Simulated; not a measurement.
This script for the DFT code, driven from Python starts 8 runs on CH6BNSi, SMILES [SiH3]N1BC1. What input does the engine get in each?

The script, `run_scan.py`:
```python
'''Potential curve of CH6BNSi along one bond.'''

import dft as az
import numpy as np


def main() -> None:
    mol = (
        az.Crystal.molecule()
        .atom('Si', (0.2672, 1.3153, 0.3519))
        .atom('N', (-0.8092, 0.0307, -0.3225))
        .atom('B', (-0.563, -1.2341, 0.5529))
        .atom('C', (0.0552, -1.0021, -0.8957))
        .atom('H', (0.5029, 2.3237, -0.7452))
        .atom('H', (-0.5071, 2.0542, 1.423))
        .atom('H', (1.5225, 0.8495, 0.87))
        .atom('H', (-0.8894, -1.9939, 1.357))
        .atom('H', (-0.5714, -1.5714, -1.6176))
        .atom('H', (1.0755, -0.8232, -0.971))
    )

    symbols = [site.symbol for site in mol.cartesian_sites]
    start = np.array([site.position_ang for site in mol.cartesian_sites])
    axis = (start[4] - start[0]) / np.linalg.norm(start[4] - start[0])
    moving = [4]
    lengths, energies = [1.328, 1.388, 1.448, 1.509, 1.569, 1.629, 1.69, 1.78], []
    for length in lengths:
        xyz = start.copy()
        xyz[moving] += (length - np.linalg.norm(start[4] - start[0])) * axis
        point = az.Crystal.molecule()
        for symbol, place in zip(symbols, xyz):
            point = point.atom(symbol, place.tolist())
        setup = (
            point.calculation()
            .basis(gaussian='cc-pVDZ')
            .functional('CAM-B3LYP')
        )
        report = setup.run().report
        energies.append(report['free_energy_ev'])
        print(f'r = {length:6.3f} A  E = {energies[-1]:.5f} eV  <S^2> = {abs(report["mean_field"]["state"]["spin_squared"]):.3f}')

    # quartic fit about the minimum
    fit = np.polynomial.Polynomial.fit(lengths, np.array(energies) - min(energies), 4).convert()
    roots = [r.real for r in fit.deriv().roots() if abs(r.imag) < 1e-9 and fit.deriv(2)(r.real) > 0]
    r_e = min(roots, key=lambda r: abs(r - lengths[int(np.argmin(energies))]))
    print(f'minimum of the fit at {r_e:.4f} A, force constant {fit.deriv(2)(r_e):.2f} eV/A^2')


if __name__ == '__main__':
    main()
```

Run 1:
```yaml
crystal:
  periodic: [false, false, false]
  atoms:
    - { symbol: Si, position_ang: [0.2672, 1.3153, 0.3519] }
    - { symbol: "N", position_ang: [-0.8092, 0.0307, -0.3225] }
    - { symbol: B, position_ang: [-0.563, -1.2341, 0.5529] }
    - { symbol: C, position_ang: [0.0552, -1.0021, -0.8957] }
    - { symbol: H, position_ang: [0.47467531292014625, 2.2029457596464805, -0.6138240806308547] }
    - { symbol: H, position_ang: [-0.5071, 2.0542, 1.423] }
    - { symbol: H, position_ang: [1.5225, 0.8495, 0.87] }
    - { symbol: H, position_ang: [-0.8894, -1.9939, 1.357] }
    - { symbol: H, position_ang: [-0.5714, -1.5714, -1.6176] }
    - { symbol: H, position_ang: [1.0755, -0.8232, -0.971] }
basis:
  gaussian:
    orbitals: cc-pVDZ
hamiltonian:
  xc: cam_b3lyp
```

Run 2, against run 1:
```diff
-    - { symbol: H, position_ang: [0.47467531292014625, 2.2029457596464805, -0.6138240806308547] }
+    - { symbol: H, position_ang: [0.48404919754003234, 2.243050236738942, -0.6574561927075498] }
```

Run 3, against run 1:
```diff
-    - { symbol: H, position_ang: [0.47467531292014625, 2.2029457596464805, -0.6138240806308547] }
+    - { symbol: H, position_ang: [0.4934230821599185, 2.2831547138314034, -0.7010883047842451] }
```

Run 4, against run 1:
```diff
-    - { symbol: H, position_ang: [0.47467531292014625, 2.2029457596464805, -0.6138240806308547] }
+    - { symbol: H, position_ang: [0.5029531981901361, 2.323927598875406, -0.7454476187288852] }
```

Run 5, against run 1:
```diff
-    - { symbol: H, position_ang: [0.47467531292014625, 2.2029457596464805, -0.6138240806308547] }
+    - { symbol: H, position_ang: [0.5123270828100221, 2.3640320759678675, -0.7890797308055805] }
```

Run 6, against run 1:
```diff
-    - { symbol: H, position_ang: [0.47467531292014625, 2.2029457596464805, -0.6138240806308547] }
+    - { symbol: H, position_ang: [0.5217009674299083, 2.404136553060329, -0.8327118428822757] }
```

Run 7, against run 1:
```diff
-    - { symbol: H, position_ang: [0.47467531292014625, 2.2029457596464805, -0.6138240806308547] }
+    - { symbol: H, position_ang: [0.5312310834601259, 2.4449094381043315, -0.8770711568269158] }
```

Run 8, against run 1:
```diff
-    - { symbol: H, position_ang: [0.47467531292014625, 2.2029457596464805, -0.6138240806308547] }
+    - { symbol: H, position_ang: [0.5452919103899551, 2.505066153743024, -0.9425193249419588] }
```

```console
$ python run_scan.py
r =  1.328 A  E = -11174.63243 eV  <S^2> = 0.000
r =  1.388 A  E = -11174.82628 eV  <S^2> = 0.000
r =  1.448 A  E = -11174.92167 eV  <S^2> = 0.000
r =  1.509 A  E = -11174.93942 eV  <S^2> = 0.000
r =  1.569 A  E = -11174.89615 eV  <S^2> = 0.000
r =  1.629 A  E = -11174.80643 eV  <S^2> = 0.000
r =  1.690 A  E = -11174.67902 eV  <S^2> = 0.000
r =  1.780 A  E = -11174.44361 eV  <S^2> = 0.000
minimum of the fit at 1.4936 A, force constant 17.85 eV/A^2
```

Reading the output:
- Total energies depend on the basis set; only differences at equal settings carry meaning.
- The rest of the molecule is held rigid at a force-field or estimated start geometry, and the basis set is modest; single-reference methods fail as a bond breaks.
- The orbitals are restricted, so S² is zero by construction.
- Hardware and time: 22 s on 1 thread of Arm Neoverse V2, with other jobs on the host, peak memory 0.24 GiB.
